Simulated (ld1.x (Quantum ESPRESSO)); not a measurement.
# Pseudopotential generation for Cu: PAW, PBE

Task: generate the file, and judge it by its errors in other configurations, its logarithmic derivatives, its ghosts and its cutoff.

The numbers are computed with ld1.x (Quantum ESPRESSO) 7.5 (PBE, scalar-relativistic, spin-unpolarised reference atom).

## 1. The design

Typed settings, in words:

```json
{"element": "copper (Cu, Z = 29)", "type": "PAW", "frozen core": "[Ne]", "valence charge": "19", "reference configuration": "3s2 3p6 3d10 4s1 4p0", "partial waves": "3s (bound): rcut 1.15, rcutus 1.35 bohr; 4s (bound): rcut 1.15, rcutus 1.35 bohr; 3p (bound): rcut 1.05, rcutus 1.25 bohr; 4p (bound, empty): rcut 1.05, rcutus 1.25 bohr; 3d (bound): rcut 1.15, rcutus 1.25 bohr; 3d channel at 0.15 Ry: rcut 1.15, rcutus 1.25 bohr", "local potential": "all-electron potential smoothed inside 1.00 bohr (lloc = -1)", "core correction": "Bessel-smoothed model core, default radius (core density twice the valence density)", "augmentation charge": "BG, radius 1.00 bohr"}
```

An earlier all-electron run gives the scale for the radii.

All-electron outer shells of the reference configuration (PBE, scalar-relativistic, ld1.x):

```json
{"shell": "2s", "level (eV)": "-1062.47", "outermost node (bohr)": "0.07", "outermost maximum (bohr)": "0.20"}
{"shell": "2p", "level (eV)": "-916.98", "outermost node (bohr)": "–", "outermost maximum (bohr)": "0.16"}
{"shell": "3s", "level (eV)": "-114.70", "outermost node (bohr)": "0.29", "outermost maximum (bohr)": "0.61"}
{"shell": "3p", "level (eV)": "-72.14", "outermost node (bohr)": "0.26", "outermost maximum (bohr)": "0.62"}
{"shell": "3d", "level (eV)": "-5.04", "outermost node (bohr)": "–", "outermost maximum (bohr)": "0.60"}
{"shell": "4s", "level (eV)": "-4.61", "outermost node (bohr)": "0.89", "outermost maximum (bohr)": "2.27"}
{"shell": "4p", "level (eV)": "-0.70", "outermost node (bohr)": "0.97", "outermost maximum (bohr)": "3.65"}
```

## 2. Generating the potential

Input file Cu.in:

```
 &input
   title='Cu', zed=29., rel=1, dft='PBE', iswitch=3,
   config='[Ar] 3d10 4s1 4p0',
   nld=3, rlderiv=1.50, eminld=-10.0, emaxld=5.0, deld=0.04
 /
 &inputp
   pseudotype=3, lpaw=.true., tm=.true., lloc=-1, rcloc=1.00,
   nlcc=.true., new_core_ps=.true.,
   which_augfun='BG', rmatch_augfun=1.00,
   file_pseudopw='Cu.UPF', file_wfcaegen='ae.wfc', file_wfcncgen='nc.wfc', file_beta='beta', file_chi='chi', file_wfcusgen='us.wfc'
 /
6
3S  1  0   2.00   0.00  1.15  1.35  0.0
4S  2  0   1.00   0.00  1.15  1.35  0.0
3P  2  1   6.00   0.00  1.05  1.25  0.0
4P  3  1   0.00   0.00  1.05  1.25  0.0
3D  3  2  10.00   0.00  1.15  1.25  0.0
3D  3  2   0.00   0.15  1.15  1.25  0.0
 &test
   configts(1)='3s2 3p6 3d10 4s1 4p0'
 /
```

Started as:

```console
$ ld1.x < Cu.in > Cu.out
```

What the program wrote to Cu.out (without the banner and most projector matrices):

```text
     Program LD1 v.7.5
     --------------------------- All-electron run ----------------------------

     Cu
     scalar relativistic calculation

     atomic number is 29.00
     dft =PBE   lsd =0 sic =0 latt =0  beta=0.20 tr2=1.0E-14
     Exchange-correlation= PBE
                           (   1   4   3   4   0   0   0)
     mesh =1199 r(mesh) = 100.25372 a.u. xmin = -7.00 dx = 0.01250
     1 Ry =  13.60569312 eV, c = 137.03599908

     n l     nl                  e(Ry)          e(Ha)          e(eV)
     1 0     1S 1( 2.00)      -650.5489      -325.2745     -8851.1694
     2 0     2S 1( 2.00)       -78.0904       -39.0452     -1062.4738
     2 1     2P 1( 6.00)       -67.3965       -33.6983      -916.9763
     3 0     3S 1( 2.00)        -8.4305        -4.2153      -114.7030
     3 1     3P 1( 6.00)        -5.3024        -2.6512       -72.1430
     3 2     3D 1(10.00)        -0.3703        -0.1851        -5.0378
     4 0     4S 1( 1.00)        -0.3388        -0.1694        -4.6093
     4 1     4P 1( 0.00)        -0.0512        -0.0256        -0.6967

     final scf error:  5.3E-15 reached in  32 iterations

     Etot =   -3309.701531 Ry,   -1654.850765 Ha,  -45030.783357 eV

     Ekin =    3358.932341 Ry,    1679.466170 Ha,   45700.602648 eV
     Encl =   -7969.314771 Ry,   -3984.657386 Ha, -108428.051175 eV
     Eh   =    1435.751702 Ry,     717.875851 Ha,   19534.397054 eV
     Exc  =    -135.070802 Ry,     -67.535401 Ha,   -1837.731883 eV

     normalization and overlap integrals

     s(1S/1S) =  1.000000  <r> =   0.0521  <r2> =    0.0037  r(max) =   0.0341
     s(2S/2S) =  1.000000  <r> =   0.2352  <r2> =    0.0653  r(max) =   0.1960
     s(2P/2P) =  1.000000  <r> =   0.2064  <r2> =    0.0523  r(max) =   0.1585
     s(3S/3S) =  1.000000  <r> =   0.7119  <r2> =    0.5863  r(max) =   0.6112
     s(3P/3P) =  1.000000  <r> =   0.7494  <r2> =    0.6650  r(max) =   0.6189
     s(3D/3D) =  1.000000  <r> =   1.0474  <r2> =    1.5756  r(max) =   0.6036
     s(4S/4S) =  1.000000  <r> =   2.9362  <r2> =   10.2155  r(max) =   2.2710
     s(4P/4P) =  1.000000  <r> =   5.1791  <r2> =   33.4210  r(max) =   3.6517

     ------------------------ End of All-electron run ------------------------

     --------------------- Generating PAW atomic setup --------------------

      Generating local potential from pseudized AE potential:
      Matching radius rcloc =   1.0000

      Local pseudo, rcloc= 1.008 Estimated cut-off energy=    24.67 Ry

      Computing core charge for nlcc:

       r > 0.33 : true rho core
      Core charge pseudized with two Bessel functions
      Integrated core pseudo-charge :   7.53
      Wfc-us  3S rcutus= 1.360  Estimated cut-off energy=    30.16 Ry
      Wfc-us  4S rcutus= 1.360  Estimated cut-off energy=    62.20 Ry
      Wfc-us  3P rcutus= 1.262  Estimated cut-off energy=    52.98 Ry
      Wfc-us  4P rcutus= 1.262  Estimated cut-off energy=    98.96 Ry
      Wfc-us  3D rcutus= 1.262  Estimated cut-off energy=    72.43 Ry
      Wfc-us  3D rcutus= 1.262  Estimated cut-off energy=    76.34 Ry

     Required augmentation: BG   radius:    1.000000
     Message from routine us2paw:
     WARNING: using Bloechl style augmentation functions is not a good idea, as analytical overlap are not implemented in pwscf: use BESSEL or GAUSS instead.
     Message from routine us2paw:
     WARNING: using Bloechl style augmentation functions is not a good idea, as analytical overlap are not implemented in pwscf: use BESSEL or GAUSS instead.
     Message from routine us2paw:
     WARNING: using Bloechl style augmentation functions is not a good idea, as analytical overlap are not implemented in pwscf: use BESSEL or GAUSS instead.
     Message from routine us2paw:
     WARNING: using Bloechl style augmentation functions is not a good idea, as analytical overlap are not implemented in pwscf: use BESSEL or GAUSS instead.
     [... 1 repeated line left out ...]
     WARNING: using Bloechl style augmentation functions is not a good idea, as analytical overlap are not implemented in pwscf: use BESSEL or GAUSS instead.
     [... 1 repeated line left out ...]
     WARNING: using Bloechl style augmentation functions is not a good idea, as analytical overlap are not implemented in pwscf: use BESSEL or GAUSS instead.
     [... 1 repeated line left out ...]
     WARNING: using Bloechl style augmentation functions is not a good idea, as analytical overlap are not implemented in pwscf: use BESSEL or GAUSS instead.
     [... 1 repeated line left out ...]
     WARNING: using Bloechl style augmentation functions is not a good idea, as analytical overlap are not implemented in pwscf: use BESSEL or GAUSS instead.
     [... 1 repeated line left out ...]
     WARNING: using Bloechl style augmentation functions is not a good idea, as analytical overlap are not implemented in pwscf: use BESSEL or GAUSS instead.
     [... 1 repeated line left out ...]
     WARNING: using Bloechl style augmentation functions is not a good idea, as analytical overlap are not implemented in pwscf: use BESSEL or GAUSS instead.
     [... 1 repeated line left out ...]
     WARNING: using Bloechl style augmentation functions is not a good idea, as analytical overlap are not implemented in pwscf: use BESSEL or GAUSS instead.
     [... 1 repeated line left out ...]
     WARNING: using Bloechl style augmentation functions is not a good idea, as analytical overlap are not implemented in pwscf: use BESSEL or GAUSS instead.
     [... 1 repeated line left out ...]
     WARNING: using Bloechl style augmentation functions is not a good idea, as analytical overlap are not implemented in pwscf: use BESSEL or GAUSS instead.
     [... 1 repeated line left out ...]
     WARNING: using Bloechl style augmentation functions is not a good idea, as analytical overlap are not implemented in pwscf: use BESSEL or GAUSS instead.
     [... 1 repeated line left out ...]
     WARNING: using Bloechl style augmentation functions is not a good idea, as analytical overlap are not implemented in pwscf: use BESSEL or GAUSS instead.
     [... 1 repeated line left out ...]
     WARNING: using Bloechl style augmentation functions is not a good idea, as analytical overlap are not implemented in pwscf: use BESSEL or GAUSS instead.
     [... 1 repeated line left out ...]
     WARNING: using Bloechl style augmentation functions is not a good idea, as analytical overlap are not implemented in pwscf: use BESSEL or GAUSS instead.
     [... 1 repeated line left out ...]
     WARNING: using Bloechl style augmentation functions is not a good idea, as analytical overlap are not implemented in pwscf: use BESSEL or GAUSS instead.
     [... 1 repeated line left out ...]
     WARNING: using Bloechl style augmentation functions is not a good idea, as analytical overlap are not implemented in pwscf: use BESSEL or GAUSS instead.
     [... 1 repeated line left out ...]
     WARNING: using Bloechl style augmentation functions is not a good idea, as analytical overlap are not implemented in pwscf: use BESSEL or GAUSS instead.
     [... 1 repeated line left out ...]
     WARNING: using Bloechl style augmentation functions is not a good idea, as analytical overlap are not implemented in pwscf: use BESSEL or GAUSS instead.
     [... 1 repeated line left out ...]
     WARNING: using Bloechl style augmentation functions is not a good idea, as analytical overlap are not implemented in pwscf: use BESSEL or GAUSS instead.
     [... 1 repeated line left out ...]
     WARNING: using Bloechl style augmentation functions is not a good idea, as analytical overlap are not implemented in pwscf: use BESSEL or GAUSS instead.
     [... 1 repeated line left out ...]
     WARNING: using Bloechl style augmentation functions is not a good idea, as analytical overlap are not implemented in pwscf: use BESSEL or GAUSS instead.
     [... 1 repeated line left out ...]
     WARNING: using Bloechl style augmentation functions is not a good idea, as analytical overlap are not implemented in pwscf: use BESSEL or GAUSS instead.
     Gaussians generated with zeta:    30.250000

     Estimated PAW energy = -486.614931 Ryd

     The PAW screened D coefficients
     3.57728     4.96671     0.00000     0.00000     0.00000     0.00000
     4.96671     2.59917     0.00000     0.00000     0.00000     0.00000
     0.00000     0.00000    -2.40261     0.21524     0.00000     0.00000
     0.00000     0.00000     0.21524    -0.02035     0.00000     0.00000
     0.00000     0.00000     0.00000     0.00000    -1.54581    -0.88335
     0.00000     0.00000     0.00000     0.00000    -0.88335    -0.50018

     The PAW descreened D coefficients (US)
    10.72080    -6.21676     0.00000     0.00000     0.00000     0.00000
    -6.21676    -5.61117     0.00000     0.00000     0.00000     0.00000
     0.00000     0.00000    16.01023    -1.31329     0.00000     0.00000
     0.00000     0.00000    -1.31329    -0.97124     0.00000     0.00000
     0.00000     0.00000     0.00000     0.00000    18.39701    11.45421
     0.00000     0.00000     0.00000     0.00000    11.45421     7.13027

     ------------------- End of pseudopotential generation -------------------

     [... the all-electron block is printed once more ...]


     Computing logarithmic derivative in   1.49402
     Computing logarithmic derivative in   1.49402
     Computing the partial wave expansion
     R is outside the sphere for l=    0 j= 0.00
     R is outside the sphere for l=    0 j= 0.00
     R is outside the sphere for l=    1 j= 0.00
     R is outside the sphere for l=    1 j= 0.00
     R is outside the sphere for l=    2 j= 0.00
     R is outside the sphere for l=    2 j= 0.00

     ---------------------- Testing the pseudopotential ----------------------

     Cu
     scalar relativistic calculation

     atomic number is 29.00   valence charge is 19.00
     dft = SLA  PW   PBX  PBC   lsd =0 sic =0 latt =0  beta=0.20 tr2=1.0E-14
     mesh =1199 r(mesh) = 100.25372 xmin = -7.00 dx = 0.01250

     n l     nl             e AE (Ry)        e PS (Ry)    De AE-PS (Ry)
     1 0     3S   1( 2.00)       -8.43051       -8.43055        0.00003
     2 1     3P   1( 6.00)       -5.30241       -5.30246        0.00004
     3 2     3D   1(10.00)       -0.37027       -0.37032        0.00006
     2 0     4S   1( 1.00)       -0.33878       -0.33880        0.00002
     3 1     4P   1( 0.00)       -0.05121       -0.05125        0.00004

     eps = 3.8E-15  iter = 18

     Etot =   -3309.701531 Ry,   -1654.850765 Ha,  -45030.783357 eV
     Etotps =  -486.614947 Ry,    -243.307474 Ha,   -6620.733641 eV

     Ekin =     438.302323 Ry,     219.151161 Ha,    5963.406901 eV
     Encl =   -1143.124462 Ry,    -571.562231 Ha,  -15553.000637 eV
     Ehrt =     353.278135 Ry,     176.639067 Ha,    4806.593889 eV
     Ecxc =    -135.070943 Ry,     -67.535471 Ha,   -1837.733794 eV
     (Ecc =     -45.154054 Ry,     -22.577027 Ha,    -614.352204 eV)

     ---------------------- End of pseudopotential test ----------------------
```

Wall time 4.6 s (1 thread of Neoverse-V1, shared host). (Generation and the later configuration tests together.)

Partial waves on a coarse radial grid (AE all-electron, PS pseudo):

```
r (bohr)    4s AE    4s PS
   0.068  -0.0018   0.1754
   0.135  -0.1424   0.3356
   0.202  -0.1256   0.4723
   0.270  -0.0193   0.5778
   0.338   0.0991   0.6438
   0.405   0.1887   0.6680
   0.473   0.2397   0.6523
   0.540   0.2522   0.6018
   0.608   0.2341   0.5218
   0.675   0.1943   0.4232
   0.742   0.1402   0.3137
   0.810   0.0769   0.1996
   0.878   0.0098   0.0897
   0.945  -0.0568  -0.0096
   1.013  -0.1226  -0.0987
   1.080  -0.1843  -0.1743
   1.148  -0.2427  -0.2399
   1.215  -0.2958  -0.2955
   1.283  -0.3449  -0.3449
   1.350  -0.3885  -0.3885
   1.418  -0.4280  -0.4280
   1.485  -0.4624  -0.4624
   1.553  -0.4931  -0.4931
   1.620  -0.5193  -0.5193
   1.688  -0.5422  -0.5422
   1.755  -0.5613  -0.5613
```

(Part 1 of 2 ends here.)
